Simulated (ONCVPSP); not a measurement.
# Pseudopotential generation for Cu: ONCV, PBE

Aim: build the potential from the settings below, then test how well it stands in for the atom: other configurations, scattering, ghost states and the plane-wave cutoff that it needs.

Program: ONCVPSP 4.0.1.1 (patched build). Reference atom: PBE, scalar-relativistic, spherical and spin-unpolarised. All values are calculated.

**1. Settings**

The settings as typed:

* element: copper (Cu, Z = 29)
* type: optimised norm-conserving Vanderbilt (ONCV)
* frozen core: [Ne]
* valence charge: 19
* reference configuration: 3s2 3p6 3d10 4s1
* partial waves: 3s+4s: rc 1.25 bohr, ncon 4, nbas 9, qcut 14.1 1/bohr, 2 projectors; 3p: rc 0.90 bohr, ncon 3, nbas 8, qcut 15.3 1/bohr, 2 projectors, debl 3.7 Ha; 3d: rc 1.35 bohr, ncon 5, nbas 9, qcut 13.5 1/bohr, 1 projector
* local potential: polynomial inside 0.80 bohr (lpopt 2, dvloc0 0 Ha)
* core correction: Teter function fitted to the true core (icmod 2), fcfact 0.55

The outer shells as boxes (Hund's rule for the drawing; the calculation is spin-unpolarised):

```
[Ne] core
3s [↑↓]
3p [↑↓][↑↓][↑↓]
3d [↑↓][↑↓][↑↓][↑↓][↑↓]
4s [↑ ]
```

**2. Generating the potential**

Cu.dat reads:

```
# ATOM AND REFERENCE CONFIGURATION
# atsym  z   nc   nv     iexc    psfile
  Cu 29.00    3    4        4      upf
#
#   n    l    f
    1    0    2.00
    2    0    2.00
    2    1    6.00
    3    0    2.00
    3    1    6.00
    3    2   10.00
    4    0    1.00
#
# PSEUDOPOTENTIAL AND OPTIMIZATION
# lmax
    2
#
#   l,   rc,      ep,       ncon, nbas, qcut
    0    1.25    0.00    4    9   14.10
    1    0.90    0.00    3    8   15.30
    2    1.35    0.00    5    9   13.50
#
# LOCAL POTENTIAL
# lloc, lpopt,  rc(5),   dvloc0
    4    2    0.80    0.00
#
# VANDERBILT-KLEINMAN-BYLANDER PROJECTORs
# l, nproj, debl
    0    2    1.80
    1    2    3.70
    2    1    1.40
#
# MODEL CORE CHARGE
# icmod, fcfact, rcfact
    2    0.55    0.75
#
# LOG DERIVATIVE ANALYSIS
# epsh1, epsh2, depsh
   -6.00    5.00    0.04
#
# OUTPUT GRID
# rlmax, drl
    6.00    0.01
#
# TEST CONFIGURATIONS
# ncnf
    4
# nvcnf
#   n    l    f
    4
    3    0    2.00
    3    1    6.00
    3    2   10.00
    4    0    0.00
#
    4
    3    0    2.00
    3    1    6.00
    3    2    9.00
    4    0    0.00
#
    4
    3    0    2.00
    3    1    6.00
    3    2    8.00
    4    0    0.00
#
    4
    3    0    2.00
    3    1    6.00
    3    2   10.00
    4    0    0.50
#
```

Command:

```console
$ oncvpsp.x < Cu.dat > Cu.out
```

What the program wrote to Cu.out (without the consistency checks and plot data):

```text
ONCVPSP  (Optimized Norm-Conservinng Vanderbilt PSeudopotential)
scalar-relativistic version 4.0.1.1, modified

#   n    l    f        energy (Ha)
    1    0    2.00    -3.2527452E+02
    2    0    2.00    -3.9045224E+01
    2    1    6.00    -3.3698282E+01
    3    0    2.00    -4.2152924E+00
    3    1    6.00    -2.6512387E+00
    3    2   10.00    -1.8516466E-01
    4    0    1.00    -1.6941097E-01

Reference configufation results
  iterations    31
  all-electron total energy (Ha)   -1.65484922D+03

Begin loop to  construct optimized pseudo wave functions
and semi-local pseudopoentials for all angular momenta

Calculating optimized projector #   1

 for l=   0

    Fraction of norm inside rc  0.959240
    Optimizing pswf for qcut=  14.09 a_B^-1,  ecut=  99.29 Ha
    Residual kinetic energy error=  2.96D-09 Ha

    Energy error per electron        Cutoff
         Ha          eV             Ha
         0.01000     0.27211       37.99
         0.00100     0.02721       51.23
         0.00010     0.00272       62.24
         0.00001     0.00027       71.74

Calculating optimized projector #   2

 for l=   0

    Fraction of norm inside rc  0.035683
    Optimizing pswf for qcut=  14.09 a_B^-1,  ecut=  99.29 Ha
    Residual kinetic energy error=  2.24D-10 Ha

    Energy error per electron        Cutoff
         Ha          eV             Ha
         0.01000     0.27211       15.86
         0.00100     0.02721       40.17
         0.00010     0.00272       54.08
         0.00001     0.00027       65.61

   Wellstate for l =  1  n =  5
     eigenvalue =   1.0488
     asymptotic potential =   1.5488
     half-point radius =  4.2073

Calculating optimized projector #   1

 for l=   1

    Fraction of norm inside rc  0.732111
    Optimizing pswf for qcut=  15.30 a_B^-1,  ecut= 117.09 Ha
    Residual kinetic energy error=  2.32D-07 Ha

    Energy error per electron        Cutoff
         Ha          eV             Ha
         0.01000     0.27211       34.11
         0.00100     0.02721       44.19
         0.00010     0.00272       81.38
         0.00001     0.00027       97.09

Calculating optimized projector #   2

 for l=   1

    Fraction of norm inside rc  0.025180
    Optimizing pswf for qcut=  15.30 a_B^-1,  ecut= 117.09 Ha
    Residual kinetic energy error=  3.69D-08 Ha

    Energy error per electron        Cutoff
         Ha          eV             Ha
         0.01000     0.27211       24.81
         0.00100     0.02721       34.76
         0.00010     0.00272       45.98
         0.00001     0.00027       85.13

Calculating optimized projector #   1

 for l=   2

    Fraction of norm inside rc  0.767557
    Optimizing pswf for qcut=  13.50 a_B^-1,  ecut=  91.16 Ha
    Residual kinetic energy error=  1.34D-05 Ha

    Energy error per electron        Cutoff
         Ha          eV             Ha
         0.01000     0.27211       57.41
         0.00100     0.02721       68.40
         0.00010     0.00272       77.84
         0.00001     0.00027      179.23

Construct Vanderbilt / Kleinmman-Bylander projectors

B matrix Hermiticity error, ll=   0
   1   2    4.1829E-04

  Orthonormal projector coefficients  1.2989E+01  1.6024E+00

B matrix Hermiticity error, ll=   1
   1   2   -4.0795E-04

  Orthonormal projector coefficients -1.5071E+00  1.4166E+00

Model core correction analysis
  based on d2Exc/dn_idn_j

d2excae - all-electron derivatives

   -4.338144D-02   -4.014180D-02   -2.757816D-02   -1.541291D-03
   -4.014198D-02   -3.848482D-02   -2.725529D-02   -1.864240D-03
   -2.757852D-02   -2.725551D-02   -2.460790D-02   -7.274296D-03
   -1.541147D-03   -1.863896D-03   -7.272240D-03   -3.482237D-02

d2excps - pseudofunction derivatives with no core correction

   -4.785176D-02   -4.155691D-02   -2.924889D-02   -1.883578D-03
   -4.155785D-02   -3.941047D-02   -2.947852D-02   -1.984782D-03
   -2.924939D-02   -2.947869D-02   -2.575359D-02   -7.269115D-03
   -1.883312D-03   -1.984443D-03   -7.267059D-03   -3.483808D-02

rms 2nd derivative error    1.618107E-03

amplitude prefactor, scale prefactor
   12.3502    1.1647

d2excps - pseudofunction derivatives with core correction

   -3.974915D-02   -3.843166D-02   -2.875739D-02   -1.469698D-03
   -3.843168D-02   -3.777896D-02   -2.920854D-02   -1.820439D-03
   -2.875757D-02   -2.920870D-02   -2.580755D-02   -7.237762D-03
   -1.469545D-03   -1.820091D-03   -7.235706D-03   -3.481717D-02

rms 2nd derivative error    1.401079E-03

Pseudoatom total energy -194.337169

Diagnostic tests using Vanderbilt-Kleinman-Bylander pseudopotentials
  1 or more projectors used as specified by nproj input data

   l    rcore       rmatch      e in        delta e   norm test  slope test

   0   1.2513936   1.2893886  -4.2152924   0.0000149   1.0002280   1.0002076
   0   1.2513936   1.2893886  -0.1694110   0.0000051   1.0000471   1.0000342

   1   0.9005441   0.9278866  -2.6512387  -0.0000035   1.0002174   1.0002806
   1   0.9005441   0.9278866   1.0487613   0.0000873   1.0005037   1.0005037

   2   1.3525947   1.3936624  -0.1851647  -0.0000020   0.9999998   1.0000088

 Testing for bound ghosts
   n   l    E NL Schr. Eq   E Basis Diag.   E Cutoff

   1   0       -4.215277       -4.215276    223.95
   2   0       -0.169406        0.000331    223.95

   2   1       -2.651242       -2.649964    373.15

   3   2       -0.185167       -0.180063    188.36

 Testing for highly-localized positive-energy ghosts
       l    <radius>/rc     E Basis Diag.   E Cutoff

Test configuration 0

   n   l     f        eae           eps        diff
   1   0  2.0000 -325.27451999
   2   0  2.0000  -39.04522397
   2   1  6.0000  -33.69828223
   3   0  2.0000   -4.21529237   -4.21527745    1.49D-05
   3   1  6.0000   -2.65123870   -2.65124217   -3.47D-06
   3   2 10.0000   -0.18516466   -0.18516669   -2.02D-06
   4   0  1.0000   -0.16941097   -0.16940587    5.10D-06

    Total energies and differences
      AE_ref= -1.65484922D+03  AE_tst= -1.65484922D+03  dif=  0.00D+00
      PS_ref= -1.94337169D+02  PS_tst= -1.94337169D+02  dif=  1.11D-11
      PSP excitation error= -1.11D-11

Test configuration 1

   n   l     f        eae           eps        diff
   1   0  2.0000 -325.59186900
   2   0  2.0000  -39.35290449
   2   1  6.0000  -34.00678728
   3   0  2.0000   -4.53200588   -4.53138855    6.17D-04
   3   1  6.0000   -2.96913099   -2.96847336    6.58D-04
   3   2 10.0000   -0.50194273   -0.50192876    1.40D-05

    Total energies and differences
      AE_ref= -1.65484922D+03  AE_tst= -1.65454971D+03  dif=  3.00D-01
      PS_ref= -1.94337169D+02  PS_tst= -1.94037772D+02  dif=  2.99D-01
      PSP excitation error=  1.17D-04

Test configuration 2

   n   l     f        eae           eps        diff
   1   0  2.0000 -326.21755518
   2   0  2.0000  -39.99094519
   2   1  6.0000  -34.64342349
   3   0  2.0000   -5.15541721   -5.15686121   -1.44D-03
   3   1  6.0000   -3.58743895   -3.58873136   -1.29D-03
   3   2  9.0000   -1.08881248   -1.08946995   -6.57D-04

    Total energies and differences
      AE_ref= -1.65484922D+03  AE_tst= -1.65376575D+03  dif=  1.08D+00
      PS_ref= -1.94337169D+02  PS_tst= -1.93253438D+02  dif=  1.08D+00
      PSP excitation error= -2.62D-04

Test configuration 3

psatom: WARNING lschvkbb convergence error n,l,iter=   3   2   3
ea(ii),et,emin,emax -1.851667E-01 -2.036834E-01 -2.036834E-01 -2.036834E-01
run_config: WARNING for fully non-local PS atom, stg. 1
 WARNING no output for configuration 4

Test configuration 4

   n   l     f        eae           eps        diff
   1   0  2.0000 -325.42463590
   2   0  2.0000  -39.19106666
   2   1  6.0000  -33.84449351
   3   0  2.0000   -4.36527124   -4.36496684    3.04D-04
   3   1  6.0000   -2.80180085   -2.80149405    3.07D-04
   3   2 10.0000   -0.33555824   -0.33554786    1.04D-05
   4   0  0.5000   -0.29759291   -0.29752108    7.18D-05

    Total energies and differences
      AE_ref= -1.65484922D+03  AE_tst= -1.65473295D+03  dif=  1.16D-01
      PS_ref= -1.94337169D+02  PS_tst= -1.94220961D+02  dif=  1.16D-01
      PSP excitation error=  6.76D-05
```

Run time: 4.1 s. Hardware: 1 thread of Intel Xeon Platinum 8375C at 2.90GHz, shared host.

Partial waves on a coarse radial grid (AE all-electron, PS pseudo):

```
r (bohr)    3s AE   3s PS    3p AE   3p PS
   0.068  -0.0047  0.1572  -0.4671  0.0398
   0.135  -0.6527  0.3183  -0.6469  0.1512
   0.202  -0.6003  0.4883  -0.3818  0.3200
   0.270  -0.1430  0.6666   0.0686  0.5267
   0.338   0.3890  0.8410   0.5084  0.7417
   0.405   0.8218  0.9957   0.8478  0.9347
   0.473   1.1176  1.1212   1.0774  1.0892
   0.540   1.2735  1.2026   1.2005  1.1872
   0.608   1.3235  1.2374   1.2438  1.2293
   0.675   1.2969  1.2253   1.2281  1.2196
   0.742   1.2226  1.1739   1.1744  1.1711
   0.810   1.1197  1.0916   1.0962  1.0955
   0.878   1.0046  0.9907   1.0059  1.0057
   0.945   0.8893  0.8833   0.9126  0.9124
   1.013   0.7765  0.7744   0.8186  0.8184
   1.080   0.6732  0.6725   0.7300  0.7298
   1.148   0.5781  0.5779   0.6459  0.6458
   1.215   0.4947  0.4946   0.5699  0.5698
   1.283   0.4202  0.4201   0.4999  0.4998
   1.350   0.3565  0.3564   0.4379  0.4379
   1.418   0.3007  0.3006   0.3819  0.3818
   1.485   0.2535  0.2534   0.3330  0.3329
   1.553   0.2126  0.2126   0.2892  0.2891
   1.620   0.1785  0.1785   0.2513  0.2513
   1.688   0.1492  0.1491   0.2176  0.2176
   1.755   0.1248  0.1248   0.1886  0.1886
```

Densities times 4π (e/bohr³); a dash where the program caps the true core:

```
r (bohr)  pseudo valence  true core  model core
   0.068           13.08          –         777
   0.202           32.03      810.2       396.2
   0.338            63.1      97.63       90.73
   0.473           77.78      8.971       6.688
   0.608           64.03     0.7678     0.01178
   0.742           39.88    0.06552     0.01042
   0.878           21.41   0.005415   0.0005365
   1.013           11.36   0.000462   6.213e-05
   1.148           6.294  4.001e-05   7.641e-05
   1.283           3.661  3.524e-06           0
   1.418           2.232  3.554e-07           0
   1.553           1.425          0           0
   1.688          0.9524          0           0
```

**3. The configuration tests of the same run**

1 test gave no usable energy difference (3s2 3p6 3d8 4s0).

Energies count from the reference configuration 3s2 3p6 3d10 4s1; the error is all-electron less pseudo.

| valence configuration | charge | ΔE all-electron (eV) | error AE − PS (meV) |
| --- | --- | --- | --- |
| 3s2 3p6 3d10 4s0 | +1 | 8.150 | +3.2 |
| 3s2 3p6 3d9 4s0 | +2 | 29.483 | -7.1 |
| 3s2 3p6 3d10 4s0.5 | +0.5 | 3.164 | +1.8 |

**4. Logarithmic derivatives**

Taken from the files of the generation run. The phase is arctan(r·R′/R) of the radial function R, unwrapped, with energies in Ha. A pole is an energy at which the radial function vanishes at the test radius. The pseudo phase is shifted by a multiple of π to meet the all-electron one at the reference energy. Levels narrower than the energy grid can be missing from the poles. The last column is the largest difference on the grid between −0.5 and +0.5 Ha.

| channel | radius (bohr) | reference (Ha) | poles AE | poles PS | window around the reference with phases within 0.05 rad (Ha) | largest difference near zero (rad) |
| --- | --- | --- | --- | --- | --- | --- |
| s | 1.27 | -0.17 | -3.68 | -3.68 | the whole range | 0.000 |
| p | 0.91 | -2.65 | 0.94 | 0.94 | the whole range | 0.000 |
| d | 1.37 | -0.19 | 0.51 | 0.53 | below 2.0 | 0.005 |

Phases (rad) along the scan:

```
E (Ha)    d AE    d PS    p AE    p PS
 -5.96   1.309   1.310   0.452   0.452
 -5.40   1.292   1.293   0.173   0.173
 -4.84   1.272   1.273  -0.176  -0.176
 -4.28   1.247   1.248  -0.531  -0.531
 -3.72   1.215   1.216  -0.820  -0.820
 -3.16   1.171   1.173  -1.028  -1.028
 -2.60   1.108   1.111  -1.176  -1.176
 -2.04   1.003   1.007  -1.284  -1.284
 -1.48   0.792   0.800  -1.364  -1.364
 -0.92   0.214   0.224  -1.427  -1.427
 -0.36  -0.903  -0.902  -1.479  -1.479
  0.20  -1.430  -1.428  -1.522  -1.522
  0.76  -1.654  -1.646  -1.560  -1.560
  1.32  -1.809  -1.791  -1.593  -1.593
  1.88  -1.970  -1.930  -1.624  -1.624
  2.44  -2.199  -2.108  -1.653  -1.653
  3.00  -2.607  -2.391  -1.681  -1.681
  3.56  -3.278  -2.878  -1.710  -1.710
  4.12  -3.865  -3.501  -1.739  -1.739
  4.68  -4.180  -3.947  -1.769  -1.769
```

**5. Convergence and ghost test**

From the same output: the cutoffs (Ha) at which the residual kinetic energy of the hardest occupied pseudo-wave falls to 1 and 0.1 mHa per electron are 68 Ha and 81 Ha.

The program's own ghost test: no bound ghost flagged; no localised positive-energy state flagged.

Cutoff (Ha) at which the first wave of each channel reaches a given error (Ha per electron):

```
  error     s     p      d
1.0e-02  38.0  34.1   57.4
3.2e-03  45.0  38.4   63.2
1.0e-03  51.2  44.2   68.4
3.2e-04  56.9  70.4   73.5
1.0e-04  62.2  81.4   77.8
3.2e-05  66.8  90.1   82.8
1.0e-05  71.7  97.1  179.2
```

**6. Outcome**

```
                                                quantity                                            value
  cutoffs for 1 and 0.1 mHa per electron, occupied waves                                  68 Ha and 81 Ha
                                            bound ghosts                                       none found
                                          GHOST(+) flags                               none at low energy
                            largest test error (AE − PS)  -7.1 meV, for 3s2 3p6 3d9 4s0 (1 test unsolved)
largest phase difference near zero energy, channels read                                        0.005 rad
 rms error of d²Exc/dn², without and with the model core                                1.62 and 1.40 mHa
```

What this shows: By total energies transferability is good where solved: the largest error is 7.1 meV on 29.5 eV, for 3s2 3p6 3d9 4s0. Of the tests 1 gave no usable energy difference, which is a warning in itself. It counts as very hard, with 68 Ha needed at the looser tolerance. At the looser tolerance the 3d wave is the slowest; 3s needs 51 Ha. No bound ghost shows below the valence levels. Near zero energy the phases of the channels with partial waves agree within 0.005 rad. These are tests on the free atom; a crystal test is still owed.
